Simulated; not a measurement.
**CCSD/cc-pVDZ run of C5H7N (2-methyl-1H-pyrrole)**

Aim: the electronic atomisation energy of C5H7N (2-methyl-1H-pyrrole) at CCSD/cc-pVDZ, from 4 runs. 

The results are computed with an electronic-structure code.

40 further runs of the same task are left out: 40 set aside as unsound or not needed. Runs told in other sessions of the task aren't counted.

### 1 The molecule

C5H7N has 13 atoms, charge 0, and is taken as a singlet. SMILES: `Cc1ccc[nH]1`. The coordinates come from a PBE0-D4/def2-TZVP relaxation.

Bond lengths: C1–C2 1.484 Å, C2–C3 1.373 Å, C3–C4 1.418 Å, C4–C5 1.369 Å, C2–N6 1.366 Å, C5–N6 1.366 Å, C1–H7 1.090 Å, C1–H8 1.095 Å, C1–H9 1.095 Å, C3–H10 1.079 Å, C4–H11 1.079 Å, C5–H12 1.078 Å, N6–H13 1.004 Å. Some angles: C1–C2–C3 131.1°, C1–C2–N6 122.0°, C3–C2–N6 106.9°, C2–C3–C4 107.9°, C3–C4–C5 107.2°, C4–C5–N6 107.6°, C2–N6–C5 110.5°, C2–C1–H7 109.7°, C2–C1–H8 112.1°, C2–C1–H9 112.1°.

### 2 The energy at CCSD/cc-pVDZ

Contents of run.yaml:

```yaml
basis:
  gaussian:
    orbitals: cc-pVDZ
crystal:
  periodic: [false, false, false]
  atoms:
    - {symbol: C, position_ang: [-0.349910, -0.743020, 1.739150]}
    - {symbol: C, position_ang: [-0.027810, -0.213960, 0.390360]}
    - {symbol: C, position_ang: [0.946110, -0.570620, -0.509790]}
    - {symbol: C, position_ang: [0.809510, 0.259290, -1.651460]}
    - {symbol: C, position_ang: [-0.244690, 1.100250, -1.416530]}
    - {symbol: "N", position_ang: [-0.741230, 0.802960, -0.178710]}
    - {symbol: H, position_ang: [0.342250, -1.545050, 1.995040]}
    - {symbol: H, position_ang: [-1.364040, -1.152820, 1.788600]}
    - {symbol: H, position_ang: [-0.265600, 0.026450, 2.513510]}
    - {symbol: H, position_ang: [1.678550, -1.348750, -0.358060]}
    - {symbol: H, position_ang: [1.415820, 0.241350, -2.543370]}
    - {symbol: H, position_ang: [-0.678780, 1.878880, -2.022560]}
    - {symbol: H, position_ang: [-1.520190, 1.265030, 0.253820]}
correlation:
  method: ccsd
  frozen_orbitals: {C: 1, H: 0, "N": 1}
accuracy: high
scf:
  omitted_lower_state_checks: [cluster_reference, increment]
```

On the command line:

```sh
$ dft run run.yaml --threads 1 --pin off --max-ram 3480MiB --events-out events.jsonl --progress --plain --runs-dir runs
```

The log of the run:

```text
Warning: RAYON_NUM_THREADS=1 ignored (pool sized by the plan → 1); use --threads N
Functional definition: HF
  name "HF"
  exchange = exact_x
  correlation = 0
these checks for a lower state are left out or cut short: cluster_reference, increment
2900 factors; integrals over basis functions are off by at most 2.9e-9 eV
mean field evaluation 1: about -6741.1518 eV, gradient 3.4e1 eV
mean field evaluation 2: about -6741.4866 eV, gradient 3.4e1 eV
mean field evaluation 4: about -6744.8580 eV, gradient 4.3e0 eV
mean field evaluation 8: about -6744.9175 eV, gradient 4.2e-4 eV
mean field -6744.91749007 eV, -247.8711458910 hartree, gradient 5.9e-8 eV, S^2 0.000000; 0 other end points of the search recorded, 0 dependent functions left out
6 core orbitals not correlated: weight in the atoms' cores, before any rotation towards them, 1.000 or more for the frozen orbitals, at most 0.000 for the correlated occupied ones
reference -6744.91749007 eV, -247.8711458910 hartree; 16, 16 occupied and 97, 97 virtual orbitals, 2900 factors
second order -22.81307154 eV of doubles, -0.00000000 eV of singles
cycle   1  -23.21217052 eV  change   -4.0e-1 eV  update   1.1e-1
cycle   2  -23.83000496 eV  change   -6.2e-1 eV  update   3.2e-2
cycle   3  -23.95984471 eV  change   -1.3e-1 eV  update   1.4e-2
cycle   4  -23.95652637 eV  change    3.3e-3 eV  update   3.4e-3
cycle   5  -23.95816713 eV  change   -1.6e-3 eV  update   1.6e-3
cycle   6  -23.95832693 eV  change   -1.6e-4 eV  update   5.3e-4
cycle   7  -23.95804138 eV  change    2.9e-4 eV  update   2.6e-4
cycle   8  -23.95806477 eV  change   -2.3e-5 eV  update   9.2e-5
cycle   9  -23.95805637 eV  change    8.4e-6 eV  update   2.4e-5
cycle  10  -23.95804372 eV  change    1.3e-5 eV  update   7.2e-6
cycle  11  -23.95804985 eV  change   -6.1e-6 eV  update   2.4e-6
cycle  12  -23.95805011 eV  change   -2.6e-7 eV  update   9.8e-7
cycle  13  -23.95805119 eV  change   -1.1e-6 eV  update   3.5e-7
cycle  14  -23.95805138 eV  change   -1.8e-7 eV  update   1.5e-7
cycle  15  -23.95805130 eV  change    7.8e-8 eV  update   6.0e-8
cycle  16  -23.95805129 eV  change    1.0e-8 eV  update   3.5e-8
cycle  17  -23.95805154 eV  change   -2.5e-7 eV  update   1.5e-7
cycle  18  -23.95805149 eV  change    4.9e-8 eV  update   3.8e-8
cycle  19  -23.95805151 eV  change   -1.5e-8 eV  update   1.2e-8
cycle  20  -23.95805150 eV  change    6.2e-9 eV  update   5.4e-9
cycle  21  -23.95805150 eV  change    3.8e-9 eV  update   1.6e-9
cycle  22  -23.95805150 eV  change  -2.6e-10 eV  update  5.5e-10
Total energy: -6768.87554157 eV, -248.7515880441 hartree
Checks for a lower state left out: cluster_reference, increment
```

Run time: 66 s. Hardware: 1 thread of Arm Neoverse V1, shared host; peak memory 1.4 GiB.

### 3 The C atom

Contents of in.yaml:

```yaml
crystal:
  periodic: [false, false, false]
  atoms:
    - symbol: C
      position_ang: [0.000000, 0.000000, 0.000000]
basis:
  gaussian: {orbitals: cc-pVDZ}
scf: {omitted_lower_state_checks: [cluster_reference, increment]}
correlation: {method: ccsd, frozen_orbitals: {C: 1}}
accuracy: high
magnetization: {spin_polarized: true, initial_magnetization: 2}
total_charge: 0
```

Run the same way, it converges to -37.75945 Eh (log not shown).

### 4 The H atom: a single-point energy at UHF/cc-pVDZ

Contents of molecule.yaml:

```yaml
crystal:
  periodic: [false, false, false]
  atoms:
    - symbol: H
      position_ang: [0.000000, 0.000000, 0.000000]
basis:
  gaussian:
    orbitals: cc-pVDZ
magnetization:
  spin_polarized: true
  initial_magnetization: 1
hamiltonian:
  xc: hf
accuracy: high
```

Run the same way, it converges to -0.49928 Eh (log not shown).

### 5 The N atom at the same level

Contents of input.yaml:

```yaml
crystal:
  periodic: [false, false, false]
  atoms:
    - {symbol: N, position_ang: [0.000000, 0.000000, 0.000000]}
basis:
  gaussian:
    orbitals: cc-pVDZ
correlation:
  method: ccsd
  frozen_orbitals: {"N": 1}
scf:
  omitted_lower_state_checks: [cluster_reference, increment]
accuracy: high
magnetization:
  spin_polarized: true
  initial_magnetization: 3
```

On the command line:

```sh
$ dft run input.yaml --threads 1 --pin off --max-ram 3480MiB --events-out events.jsonl --progress --plain --runs-dir runs
```

The log of the run:

```text
Warning: RAYON_NUM_THREADS=1 ignored (pool sized by the plan → 1); use --threads N
[... 4 set-up lines as earlier in the session ...]
these checks for a lower state are left out or cut short: cluster_reference, increment
96 factors; integrals over basis functions are off by at most 1.2e-9 eV
mean field evaluation 1: about -1479.9708 eV, gradient 4.0e0 eV
mean field evaluation 2: about -1479.9713 eV, gradient 4.0e0 eV
mean field evaluation 4: about -1480.0576 eV, gradient 1.2e-1 eV
mean field evaluation 8: about -1480.0576 eV, gradient 2.2e-5 eV
mean field -1480.05762670 eV, -54.3911145622 hartree, gradient 1.7e-8 eV, S^2 3.754031; 0 other end points of the search recorded, 0 dependent functions left out
1 core orbitals not correlated: weight in the atoms' cores, before any rotation towards them, 1.000 or more for the frozen orbitals, at most 0.000 for the correlated occupied ones
reference -1480.05762670 eV, -54.3911145622 hartree; 4, 1 occupied and 9, 12 virtual orbitals, 96 factors
second order -1.92494770 eV of doubles, -0.00000000 eV of singles
cycle   1  -2.26868124 eV  change   -3.4e-1 eV  update   2.8e-2
cycle   2  -2.35731871 eV  change   -8.9e-2 eV  update   8.0e-3
cycle   3  -2.36072176 eV  change   -3.4e-3 eV  update   1.8e-3
cycle   4  -2.36090692 eV  change   -1.9e-4 eV  update   2.8e-4
cycle   5  -2.36081694 eV  change    9.0e-5 eV  update   5.0e-5
cycle   6  -2.36086230 eV  change   -4.5e-5 eV  update   6.2e-6
cycle   7  -2.36085447 eV  change    7.8e-6 eV  update   7.3e-7
cycle   8  -2.36085568 eV  change   -1.2e-6 eV  update   1.0e-7
cycle   9  -2.36085549 eV  change    1.9e-7 eV  update   1.7e-8
cycle  10  -2.36085548 eV  change    8.4e-9 eV  update   6.7e-9
cycle  11  -2.36085540 eV  change    7.8e-8 eV  update   9.2e-9
cycle  12  -2.36085539 eV  change    1.7e-8 eV  update   2.3e-9
cycle  13  -2.36085539 eV  change   1.0e-10 eV  update  2.0e-10
Total energy: -1482.41848209 eV, -54.4778743974 hartree
Checks for a lower state left out: cluster_reference, increment
```

It took 0.16 s on 1 thread of Arm Neoverse V1, shared host.

### 6 Results

At CCSD/cc-pVDZ, 6 core orbitals frozen:

| quantity | value |
| --- | --- |
| molecule: total energy | -248.75159 Eh |
| molecule: correlation energy (6 core orbitals frozen) | -880.4 mEh |
| molecule: T1 diagnostic | 0.010 |
| C atom: total energy | -37.75945 Eh |
| C atom: correlation energy (1 core orbital frozen) | -72.9 mEh |
| C atom: ⟨S²⟩ of the reference determinant | 2.006 |
| C atom: T1 diagnostic | 0.007 |
| H atom: total energy | -0.49928 Eh |
| H atom: ⟨S²⟩ | 0.750 |
| N atom: total energy | -54.47787 Eh |
| N atom: correlation energy (1 core orbital frozen) | -86.8 mEh |
| N atom: ⟨S²⟩ of the reference determinant | 3.754 |
| N atom: T1 diagnostic | 0.004 |
| electronic atomisation energy | 53.920 eV |

In words: Taking the molecule apart into free atoms costs 53.92 eV (5202 kJ/mol), before zero-point energy and without spin-orbit coupling.
